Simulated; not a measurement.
# LaCo2P2: the cost of one run

Method: DFT PBE, scalar-relativistic, plane waves, PAW.

These runs use a low cutoff (300 eV) and a coarse mesh on purpose, to show what cheap settings give: their numbers aren't properties of the material.

## 1. Starting point

Symmetry: I4/mmm, No. 139, tetragonal system. Conventional cell: a = 3.800 Å, b = 3.800 Å, c = 11.014 Å, α = 90.00°, β = 90.00°, γ = 90.00°. Around La (site symmetry 4/mmm) lie 8 P at 3.15 Å and 8 Co at 3.35 Å. Co (site symmetry -4m2) has 4 P at 2.20 Å as nearest neighbours. Around P (site symmetry 4mm) lie 4 Co at 2.20 Å and 4 La at 3.15 Å.

Structure file:

```cif
data_structure
_symmetry_space_group_name_H-M 'P 1'
_symmetry_Int_Tables_number 1
_cell_length_a 6.1277
_cell_length_b 6.1277
_cell_length_c 6.1277
_cell_angle_alpha 143.870
_cell_angle_beta 143.870
_cell_angle_gamma 52.022
_cell_volume 79.54
loop_
_atom_site_label
_atom_site_type_symbol
_atom_site_fract_x
_atom_site_fract_y
_atom_site_fract_z
_atom_site_occupancy
La1 La 0.00000 0.00000 0.00000 1
Co1 Co 0.75000 0.25000 0.50000 1
Co2 Co 0.25000 0.75000 0.50000 1
P1 P 0.35035 0.35035 0.00000 1
P2 P 0.64965 0.64965 0.00000 1
```

The moments start at Co 1.50 μB.

## 2. Relaxing cell and atoms

Input file input.yaml:

```yaml
crystal:
  lattice:
    - [-1.9001893235, 1.9001893235, 5.5070500327]
    - [1.9001893235, -1.9001893235, 5.5070500327]
    - [1.9001893235, 1.9001893235, -5.5070500327]
  atoms:
    - { symbol: La, position: [0.0, 0.0, 0.0] }
    - { symbol: Co, position: [0.75, 0.25, 0.5], spin: 1.5 }
    - { symbol: Co, position: [0.25, 0.75, 0.5], spin: 1.5 }
    - { symbol: P, position: [0.35034909, 0.35034909, 0.0] }
    - { symbol: P, position: [0.64965091, 0.64965091, 0.0] }
basis:
  ecutwfc: 300
  ecutrho_ratio: 4
kpoints:
  mp_grid: { grid: [6, 6, 6] }
hamiltonian:
  xc: pbe
scf:
  occupations: { method: gaussian, width: 0.05 }
output:
  forces: true
  stress: true
  eigenvalues: true
  populations: true
magnetization:
  spin_polarized: true
relax:
  f_tol: 0.01
  max_steps: 60
  cell: { stress_tol: 0.04 }
```

Launch:

```
$ dft run input.yaml --threads 1 --pin off --max-ram 2560MiB --backend cpu --events-out ev --progress --plain --runs-dir out
```

What time and memory should one allow on 1 thread of Intel Xeon 6975P-C (Granite Rapids), shared host?

About 2.2 min, with a peak of 0.48 GiB.
